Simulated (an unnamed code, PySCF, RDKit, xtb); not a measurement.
**Solving GeNHClOF, step by step**

Given the formula GeNHClOF and nothing else, which arrangement of the atoms is the most stable in the gas at 298.15 K, and what are its properties?

Plan: many cheap relaxations first (GFN2-xTB), then density-functional screening, relaxation at r2SCAN-D4/def2-SVP, vibrations and a final energy. The numbers are computed, not measured.

7 further runs of the same task are left out: 7 set aside as unsound or not needed.

**1. Possible bonding patterns**

A program enumerates the bonding patterns with one Lewis structure each (two rings at most, one unusual centre or charged pair), with their diastereomers. O–O, O–halogen and N–halogen bonds and N–N–N chains are not drawn. That gives 9 candidates.

```
label                     SMILES     spin
 c175    [F][Ge@]1([Cl])[NH][O]1  singlet
 c210  [NH-]/[O+]=[Ge](\[F])[Cl]  singlet
 c262  [O-]/[NH+]=[Ge](\[F])[Cl]  singlet
 c271  [O-]/[NH+]=[Ge](/[F])[Cl]  singlet
 c385       O/[N]=[Ge](/[F])[Cl]  singlet
 c659  [NH-]/[O+]=[Ge](/[F])[Cl]  singlet
 c691   [N-]=[O+][Ge@H]([F])[Cl]  singlet
 c819       O/[N]=[Ge](\[F])[Cl]  singlet
 c846       O=[N][Ge@H]([F])[Cl]  singlet
```

Candidates are built by distance geometry, with a force field where one applies, in up to four conformers (letters a to d). 1 start with atoms placed at random is added, to find patterns that the rules miss.

**2. Cheap relaxation of all starts**

All 15 starts are relaxed the same way. One of them, c385a (enumerated, embedded by distance geometry), in full:

start.xyz reads:

```xyz
6
c385a
Cl    -0.708474    -1.800198     0.297317
F      0.011448     1.072699     2.300032
Ge    -0.396742     0.446028     0.600506
N      0.350480     1.356955    -0.816797
O     -0.072380     0.755959    -2.055214
H     -0.427953     1.340236    -2.821048
```

On the command line:

```
xtb start.xyz --gfn 2 --opt
```

The log of the run, cut to the lines that bear on the results:

```text
* xtb version 6.7.1
[...]
          :  # basis functions                  33          :
[...]
          :  # electrons                        30          :
[...]
          :  Hamiltonian                  GFN2-xTB          :
[...]
          :  net charge                          0          :
          :  unpaired electrons                  0          :
[...]
   *** convergence criteria satisfied after 20 iterations ***
[...]
   *** GEOMETRY OPTIMIZATION CONVERGED AFTER 14 ITERATIONS ***
[...]
   *** convergence criteria satisfied after 3 iterations ***
[...]
         ::                     SUMMARY                     ::
         :::::::::::::::::::::::::::::::::::::::::::::::::::::
         :: total energy             -18.718273560663 Eh    ::
         :: gradient norm              0.000587948559 Eh/a0 ::
         :: HOMO-LUMO gap              2.039301887407 eV    ::
         ::.................................................::
         :: SCC energy               -18.752986478333 Eh    ::
         :: -> isotropic ES            0.012639275159 Eh    ::
         :: -> anisotropic ES          0.000585660159 Eh    ::
         :: -> anisotropic XC          0.003938997458 Eh    ::
         :: -> dispersion             -0.003681649053 Eh    ::
         :: repulsion energy           0.034712917670 Eh    ::
         :: add. restraining           0.000000000000 Eh    ::
         :: total charge              -0.000000000000 e     ::
         :::::::::::::::::::::::::::::::::::::::::::::::::::::
[...]
        15        2.0000           -0.4027867             -10.9604 (HOMO)
        16                         -0.3278437              -8.9211 (LUMO)
[...]
     #   Z          covCN         q      C6AA      α(0)
     1  17 Cl       0.814    -0.062   100.985    15.373
     2   9 F        0.715    -0.257    11.854     4.066
     3  32 Ge       2.381     0.395   222.169    29.797
     4   7 N        1.753    -0.124    24.421     7.315
     5   8 O        1.739    -0.277    18.592     5.822
     6   1 H        0.804     0.326     0.648     1.265
[...]
     #   Z sym  total        # sym  WBO       # sym  WBO       # sym  WBO
 ---------------------------------------------------------------------------
     1  17 Cl   1.457 --     3 Ge   1.086     4 N    0.256
     2   9 F    1.252 --     3 Ge   1.074
     3  32 Ge   3.796 --     4 N    1.492     1 Cl   1.086     2 F    1.074
                             5 O    0.135
     4   7 N    2.962 --     3 Ge   1.492     5 O    1.122     1 Cl   0.256
     5   8 O    2.212 --     4 N    1.122     6 H    0.878     3 Ge   0.135
     6   1 H    0.894 --     5 O    0.878
 ---------------------------------------------------------------------------
[...]
molecular dipole:
                 x           y           z       tot (Debye)
 q only:       -0.640       0.111      -1.009
   full:       -0.972      -0.219      -0.920       3.447
molecular quadrupole (traceless):
[...]
          | TOTAL ENERGY              -18.718273560663 Eh   |
          | GRADIENT NORM               0.000587948559 Eh/α |
          | HOMO-LUMO GAP               2.039301887407 eV   |
           -------------------------------------------------
[...]
```

**3. What the search left**

15 of the 15 relaxations converged; 4 ended on a minimum already found. 11 distinct structures remain:

```
label             start             SMILES after     spin  energy (kcal/mol)           note
c659a             drawn    [F][Ge][Cl].[NH][O] ‡  singlet                0.0  loosely bound
c210a             drawn    [F][Ge][Cl].[NH][O] ‡  singlet                0.0  loosely bound
c659b             drawn    [F][Ge][Cl].[NH][O] ‡  singlet                0.0  loosely bound
c271b             drawn   [O][NH][Ge]([F])[Cl] ‡  singlet                3.1               
c262b             drawn   [O][NH][Ge]([F])[Cl] ‡  singlet                5.7               
c385a             drawn     O/[N]=[Ge](/[F])[Cl]  singlet               10.5               
c819a             drawn     O/[N]=[Ge](\[F])[Cl]  singlet               10.9               
c819b             drawn     O/[N]=[Ge](\[F])[Cl]  singlet               11.5               
c175a             drawn  [F][Ge@]1([Cl])[NH][O]1  singlet               17.1               
 c626  random and drawn     O=[N][Ge@H]([F])[Cl]  singlet               34.4               
c691a             drawn    [F][GeH][Cl].[N][O] ‡  singlet               48.6  loosely bound
```

‡ marks the bonded skeleton alone, with all bonds drawn single: no Lewis structure was assigned that passes a check against the bond lengths.

**4. Second filter: single points**

A choice of the minima (the low ones first, few conformers of a pattern, up to a cap) and the lowest that fell apart get a single point at r2SCAN-D4/def2-SVP on the tight-binding geometry, and one at HF/STO-3G for comparison. The lowest singlets are also tried as triplets at the same geometry (label ending in t). Within 25 kcal/mol but not screened, among others: c659b. The first, c659a:

input.yaml reads:

```yaml
crystal:
  periodic: [false, false, false]
  atoms:
    - symbol: Cl
      position_ang: [-0.352595, -1.535400, 0.368291]
    - symbol: F
      position_ang: [0.340666, 1.418997, 0.848001]
    - symbol: Ge
      position_ang: [-1.258182, 0.431038, 0.813628]
    - symbol: "N"
      position_ang: [0.153964, 0.953461, -1.930004]
    - symbol: O
      position_ang: [-0.841530, 0.494184, -1.420233]
    - symbol: H
      position_ang: [0.744186, 1.491002, -1.247295]
basis:
  gaussian: {orbitals: def2-SVP}
output: {orbitals: {seedname: orbitals}}
scf: {lower_state_search: "off"}
hamiltonian: {xc: {name: r2SCAN}, dispersion: d4}
```

On the command line:

```
dft run input.yaml --threads 1 --pin off --max-ram 2610MiB --events-out events.jsonl --progress --plain --runs-dir runs
```

The log of the run, cut to the lines that bear on the results:

```text
Warning: RAYON_NUM_THREADS=1 ignored (pool sized by the plan → 1); use --threads N
Functional definition: r2SCAN
  name "r2SCAN"
[...]
1067 factors; their error is unknown
[...]
mean field -75290.66530683 eV, -2766.8809161801 hartree, gradient 3.9e-6 eV, S^2 0.000000; 0 other end points of the search recorded, 0 dependent functions left out
reference -75290.66531434 eV, -2766.8809164562 hartree; 37, 37 occupied and 60, 60 virtual orbitals, 1067 factors
Total energy: -75290.70255679 eV, -2766.8822850909 hartree
Checks for a lower state left out: stability, starts, cluster_reference, orbital_swaps, neighbouring_geometries, increment
```

Wall time 2.6 s (1 thread of Intel Xeon Platinum 8259CL at 2.50GHz (Skylake/Cascade Lake), shared host); peak memory 0.14 GiB.

Relative energies in kcal/mol, each column from its lowest structure that stays in one piece:

```
 label                   SMILES     spin  GFN2-xTB  HF/STO-3G  r2SCAN-D4/def2-SVP
 c262b   [O][NH][Ge]([F])[Cl] ‡  singlet       5.7       24.5                 0.0
 c271b   [O][NH][Ge]([F])[Cl] ‡  singlet       3.1       26.6                 0.2
 c210a    [F][Ge][Cl].[NH][O] ‡  singlet       0.0       28.5                 3.0
 c659a    [F][Ge][Cl].[NH][O] ‡  singlet       0.0       28.5                 3.1
 c175a  [F][Ge@]1([Cl])[NH][O]1  singlet      17.1        0.0                11.6
c262bt   [O][NH][Ge]([F])[Cl] ‡  triplet         –          –                12.4
c210at    [F][Ge][Cl].[NH][O] ‡  triplet         –          –                17.1
 c385a     O/[N]=[Ge](/[F])[Cl]  singlet      10.5       29.1                18.1
 c819a     O/[N]=[Ge](\[F])[Cl]  singlet      10.9       40.9                21.7
 c819b     O/[N]=[Ge](\[F])[Cl]  singlet      11.5       44.9                24.2
```

‡ marks the bonded skeleton alone, with all bonds drawn single: no Lewis structure was assigned that passes a check against the bond lengths.

Measured from c262b, GFN2-xTB misplaces c819b by 18 kcal/mol against r2SCAN-D4/def2-SVP, so minima dropped on its energies alone could hide the lowest isomer.

**5. Refinement at r2SCAN-D4/def2-SVP**

6 candidates are relaxed at r2SCAN-D4/def2-SVP (chosen among the lowest in one piece, with other spins of them). The first, c262b:

input.yaml reads:

```yaml
crystal:
  periodic: [false, false, false]
  atoms:
    - {symbol: Cl, position_ang: [1.674469, -0.979909, -2.212514]}
    - {symbol: F, position_ang: [0.199410, -2.498742, -0.049317]}
    - {symbol: Ge, position_ang: [0.601718, -0.763782, -0.360725]}
    - {symbol: N, position_ang: [-1.304010, -0.025602, -0.957036]}
    - {symbol: O, position_ang: [-2.324098, -0.351803, -0.370903]}
    - {symbol: H, position_ang: [-1.193144, 1.019220, -1.027837]}
basis:
  gaussian:
    orbitals: def2-SVP
hamiltonian:
  xc: r2scan
  dispersion: d4
scf:
  lower_state_search: off
relax:
  f_tol: 0.003
```

On the command line:

```
dft run input.yaml --threads 1 --pin off --max-ram 2610MiB --events-out events.jsonl --progress --plain --runs-dir runs
```

The log of the run, cut to the lines that bear on the results:

```text
Warning: RAYON_NUM_THREADS=1 ignored (pool sized by the plan → 1); use --threads N
[...]
Functional definition: r2SCAN
  name "r2SCAN"
[...]
1067 factors; their error is unknown
[...]
mean field -75290.80403783 eV, -2766.8860144505 hartree, gradient 8.8e-6 eV, S^2 0.000000; 0 other end points of the search recorded, 0 dependent functions left out
[...]
reference -75290.80404503 eV, -2766.8860147150 hartree; 37, 37 occupied and 60, 60 virtual orbitals, 1067 factors
relax step   1: F+E_penalty+E_count = -75290.83864579 eV  Δ(F+E_penalty+E_count) = +0.000e0 eV  max|allowed force component| = 1.343e0 eV/Å  Δτ_max = 0.0000 Å  (19 SCF iters, accepted)
[...]
relax step   4: F+E_penalty+E_count = -75290.96979402 eV  Δ(F+E_penalty+E_count) = -3.544e-2 eV  max|allowed force component| = 8.020e-1 eV/Å  Δτ_max = 0.0506 Å  (22 SCF iters, accepted)
[...]
relax step  13: F+E_penalty+E_count = -75291.00960251 eV  Δ(F+E_penalty+E_count) = -3.822e-6 eV  max|allowed force component| = 2.051e-3 eV/Å  Δτ_max = 0.0013 Å  (15 SCF iters, accepted)
Total energy: -75291.00960983 eV, -2766.8935690821 hartree
Atom 0 at     1.487235    -0.741379    -2.233732 Å, force    -0.000310    -0.000363    -0.000130 eV/Å
Atom 1 at     0.118135    -2.515347    -0.066175 Å, force     0.000143     0.000265    -0.000572 eV/Å
Atom 2 at     0.605286    -0.838909    -0.207879 Å, force    -0.000794     0.000839     0.000801 eV/Å
Atom 3 at    -1.188589    -0.082376    -0.827714 Å, force    -0.000910     0.000968    -0.001345 eV/Å
Atom 4 at    -2.282311    -0.292181    -0.360538 Å, force    -0.000180    -0.001458     0.001199 eV/Å
Atom 5 at    -1.085411     0.869574    -1.282293 Å, force     0.002051    -0.000251     0.000046 eV/Å
Dipole moment:    -0.156724     0.632146     0.090990 e Å
Checks for a lower state left out: stability, starts, cluster_reference, orbital_swaps, neighbouring_geometries, increment
```

Run time: 51 s. Hardware: 1 thread of Intel Xeon Platinum 8259CL at 2.50GHz (Skylake/Cascade Lake), shared host; peak memory 0.18 GiB.

Energy change by step (eV): 0.0000, 0.0732, -0.0957, -0.1311, -0.1588, -0.1657, -0.1447, -0.1687, -0.1702, -0.1707, -0.1709, -0.1710, -0.1710.

After the run. Bond lengths: Cl1–Ge3 2.212 Å, F2–Ge3 1.752 Å, Ge3–N4 2.043 Å, N4–O5 1.208 Å, N4–H6 1.060 Å. Angles: Cl1–Ge3–F2 103.1°, Cl1–Ge3–N4 93.2°, F2–Ge3–N4 97.7°, Ge3–N4–O5 127.8°, Ge3–N4–H6 112.2°, O5–N4–H6 114.2°.

**6. Ranking at r2SCAN-D4/def2-SVP**

```
 label     spin  r2SCAN-D4/def2-SVP (kcal/mol)  r2SCAN-D4/def2-SVP, relaxed (kcal/mol)     time                                    note
 c262b  singlet                            0.0                                     0.0     51 s                                        
 c271b  singlet                            0.2                                     0.0     63 s                                        
 c210a  singlet                            3.0                                     1.9     70 s                                        
 c659a  singlet                            3.1                                     1.9     63 s                   same minimum as c210a
c262bt  triplet                           12.4                                     7.5  4.1 min                                        
 c175a  singlet                           11.6                                    10.1     32 s  rearranged to [NH][Ge]([O])([F])[Cl] ‡
```

‡ marks the bonded skeleton alone, with all bonds drawn single: no Lewis structure was assigned that passes a check against the bond lengths.

c262b: Bond lengths: Cl1–Ge3 2.212 Å, F2–Ge3 1.752 Å, Ge3–N4 2.043 Å, N4–O5 1.208 Å, N4–H6 1.060 Å. Angles: Cl1–Ge3–F2 103.1°, Cl1–Ge3–N4 93.2°, F2–Ge3–N4 97.7°, Ge3–N4–O5 127.8°, Ge3–N4–H6 112.2°, O5–N4–H6 114.2°.

c271b: Bond lengths: Cl1–Ge3 2.195 Å, F2–Ge3 1.765 Å, Ge3–N4 2.051 Å, N4–O5 1.207 Å, N4–H6 1.061 Å. Angles: Cl1–Ge3–F2 103.0°, Cl1–Ge3–N4 99.8°, F2–Ge3–N4 89.9°, Ge3–N4–O5 128.8°, Ge3–N4–H6 110.8°, O5–N4–H6 114.2°.

c210a: Bond lengths: Cl1–Ge3 2.216 Å, F2–Ge3 1.801 Å, N4–O5 1.207 Å, N4–H6 1.069 Å. Angles: Cl1–Ge3–F2 97.2°, O5–N4–H6 107.2°. A long bond or contact: Ge3–O5 2.338 Å.

c659a: Bond lengths: Cl1–Ge3 2.216 Å, F2–Ge3 1.801 Å, N4–O5 1.207 Å, N4–H6 1.069 Å. Angles: Cl1–Ge3–F2 97.2°, O5–N4–H6 107.2°. A long bond or contact: Ge3–O5 2.337 Å.

**7. Are they minima? Harmonic frequencies**

The lowest few in one piece go on as finalists (c175a drops out). Harmonic vibrations at r2SCAN-D4/def2-SVP test each finalist and give the zero-point energy and the thermal terms. The first, c262b:

input.yaml reads:

```yaml
crystal:
  periodic: [false, false, false]
  atoms:
    - {symbol: Cl, position_ang: [1.487235, -0.741379, -2.233732]}
    - {symbol: F, position_ang: [0.118135, -2.515347, -0.066175]}
    - {symbol: Ge, position_ang: [0.605286, -0.838909, -0.207879]}
    - {symbol: "N", position_ang: [-1.188589, -0.082376, -0.827714]}
    - {symbol: O, position_ang: [-2.282311, -0.292181, -0.360538]}
    - {symbol: H, position_ang: [-1.085411, 0.869574, -1.282293]}
basis:
  gaussian: {orbitals: def2-SVP}
total_charge: 0
hamiltonian: {xc: {name: r2SCAN}, dispersion: d4}
scf: {lower_state_search: off}
phonons: {}
```

On the command line:

```
dft run input.yaml --threads 1 --pin off --max-ram 2610MiB --events-out events.jsonl --progress --plain --runs-dir runs
```

The log of the run, cut to the lines that bear on the results:

```text
Warning: RAYON_NUM_THREADS=1 ignored (pool sized by the plan → 1); use --threads N
Functional definition: r2SCAN
  name "r2SCAN"
[...]
1067 factors; their error is unknown
[...]
mean field -75290.97455020 eV, -2766.8922806645 hartree, gradient 2.1e-6 eV, S^2 0.000000; 0 other end points of the search recorded, 0 dependent functions left out
[...]
reference -75290.97455750 eV, -2766.8922809326 hartree; 37, 37 occupied and 60, 60 virtual orbitals, 1067 factors
[...]
1067 factors; their error is unknown
mean field -75290.97454501 eV, -2766.8922804736 hartree, gradient 1.3e-6 eV, S^2 0.000000; 0 other end points of the search recorded, 0 dependent functions left out
[...]
reference -75290.97455230 eV, -2766.8922807417 hartree; 37, 37 occupied and 60, 60 virtual orbitals, 1067 factors
[...]
1067 factors; their error is unknown
[...]
reference -75290.97453504 eV, -2766.8922801074 hartree; 37, 37 occupied and 60, 60 virtual orbitals, 1067 factors
Total energy: -75291.00964574 eV, -2766.8935704016 hartree
Atom 0 at     1.487235    -0.741379    -2.233732 Å, force     0.000035    -0.000250    -0.000329 eV/Å
Atom 1 at     0.118135    -2.515347    -0.066175 Å, force     0.000341     0.000407    -0.000468 eV/Å
Atom 2 at     0.605286    -0.838909    -0.207879 Å, force    -0.001373     0.000585     0.000678 eV/Å
Atom 3 at    -1.188589    -0.082376    -0.827714 Å, force    -0.000807     0.000829    -0.001245 eV/Å
Atom 4 at    -2.282311    -0.292181    -0.360538 Å, force    -0.000313    -0.001266     0.001350 eV/Å
Atom 5 at    -1.085411     0.869574    -1.282293 Å, force     0.002117    -0.000305     0.000013 eV/Å
Dipole moment:    -0.156731     0.632139     0.090996 e Å
Vibrations: 78.49 84.97 170.79 188.33 256.44 382.83 440.12 682.87 762.63 1508.40 1607.05 3004.99 cm⁻¹, zero-point energy 0.568338 eV
Checks for a lower state left out: stability, starts, cluster_reference, orbital_swaps, neighbouring_geometries, increment
```

Wall time 1.8 min (1 thread of Intel Xeon Platinum 8259CL at 2.50GHz (Skylake/Cascade Lake), shared host); peak memory 0.17 GiB.

**8. Thermal terms of the finalists**

At 298.15 K and 1 atm, ideal gas, rigid rotor and harmonic oscillator:

```
 label                  SMILES     spin  point group  lowest mode (cm⁻¹)  zero-point (kcal/mol)  G − E (kcal/mol)
 c262b  [O][NH][Ge]([F])[Cl] ‡  singlet           C1                  78                   13.1              -7.9
 c271b  [O][NH][Ge]([F])[Cl] ‡  singlet           C1                  61                   13.1              -8.0
 c210a   [F][Ge][Cl].[NH][O] ‡  singlet           C1                  74                   13.0              -7.8
c262bt  [O][NH][Ge]([F])[Cl] ‡  triplet           C1                  57                   12.6              -9.3
```

Chiral structures get −RT ln 2 for their mirror image.

‡ marks the bonded skeleton alone, with all bonds drawn single: no Lewis structure was assigned that passes a check against the bond lengths.

**9. Last filter: a higher level**

Each finalist gets a single point at CCSD(T)/def2-SVP + MP2/def2-TZVPP - MP2/def2-SVP.

c262b, CCSD(T)/def2-SVP:

Changes to input.yaml since step 7:

```diff
@@ -11,5 +11,2 @@
   gaussian: {orbitals: def2-SVP}
-total_charge: 0
-hamiltonian: {xc: {name: r2SCAN}, dispersion: d4}
-scf: {lower_state_search: off}
-phonons: {}
+correlation: {method: ccsd_t, frozen_orbitals: {"N": 1, H: 0, Cl: 5, F: 1, Ge: 9, O: 1}}
```

On the command line:

```
dft run input.yaml --threads 1 --pin off --max-ram 2610MiB --events-out events.jsonl --progress --plain --runs-dir runs
```

The log of the run, cut to the lines that bear on the results:

```text
Warning: RAYON_NUM_THREADS=1 ignored (pool sized by the plan → 1); use --threads N
Functional definition: HF
  name "HF"
[...]
925 factors; integrals over basis functions are off by at most 1.2e-3 eV
[...]
mean field -75200.45872585 eV, -2763.5658854734 hartree, gradient 1.5e-6 eV, S^2 0.000000; 0 other end points of the search recorded, 0 dependent functions left out; unrestricted orbitals would lower it
17 core orbitals not correlated: weight in the atoms' cores, before any rotation towards them, 1.000 or more for the frozen orbitals, at most 0.000 for the correlated occupied ones
reference -75200.45872585 eV, -2763.5658854734 hartree; 20, 20 occupied and 60, 60 virtual orbitals, 925 factors
second order -24.21458132 eV of doubles, -0.00000000 eV of singles
cycle   1  -23.74171092 eV  change    4.7e-1 eV  update   1.4e-1
[...]
cycle  16  -24.63739735 eV  change   -4.2e-6 eV  update   1.7e-5
perturbative correction -0.76216786 eV, -0.0280091522 hartree
Total energy: -75225.85829107 eV, -2764.4993022785 hartree
```

Wall time 19 s (1 thread of Intel Xeon Platinum 8259CL at 2.50GHz (Skylake/Cascade Lake), shared host); peak memory 0.38 GiB.

**10. c262b at MP2/def2-TZVPP**

input.yaml reads:

```yaml
crystal:
  periodic: [false, false, false]
  atoms:
    - symbol: Cl
      position_ang: [1.487235, -0.741379, -2.233732]
    - symbol: F
      position_ang: [0.118135, -2.515347, -0.066175]
    - symbol: Ge
      position_ang: [0.605286, -0.838909, -0.207879]
    - symbol: N
      position_ang: [-1.188589, -0.082376, -0.827714]
    - symbol: O
      position_ang: [-2.282311, -0.292181, -0.360538]
    - symbol: H
      position_ang: [-1.085411, 0.869574, -1.282293]
basis:
  gaussian:
    orbitals: def2-TZVPP
magnetization:
  spin_polarized: false
correlation:
  method: mp2
  frozen_orbitals: {"N": 1, H: 0, Cl: 5, F: 1, Ge: 9, O: 1}
```

On the command line:

```
dft run input.yaml --threads 1 --pin off --max-ram 2610MiB --events-out events.jsonl --progress --plain --runs-dir runs
```

The log of the run, cut to the lines that bear on the results:

```text
Warning: RAYON_NUM_THREADS=1 ignored (pool sized by the plan → 1); use --threads N
Functional definition: HF
  name "HF"
[...]
1265 factors; integrals over basis functions are off by at most 8.7e-4 eV
[...]
mean field -75219.99871936 eV, -2764.2839669899 hartree, gradient 2.1e-6 eV, S^2 0.000000; 2 other end points of the search recorded, 0 dependent functions left out; unrestricted orbitals would lower it
[...]
17 core orbitals not correlated: weight in the atoms' cores, before any rotation towards them, 1.000 or more for the frozen orbitals, at most 0.000 for the correlated occupied ones
reference -75219.99871936 eV, -2764.2839669899 hartree; 20, 20 occupied and 160, 160 virtual orbitals, 1265 factors
second order -30.42571147 eV of doubles, -0.00000000 eV of singles
Total energy: -75250.42443082 eV, -2765.4020912630 hartree
```

It took 18 s on 1 thread of Intel Xeon Platinum 8259CL at 2.50GHz (Skylake/Cascade Lake), shared host; peak memory 0.5 GiB.

(Part 1 of 2 ends here.)
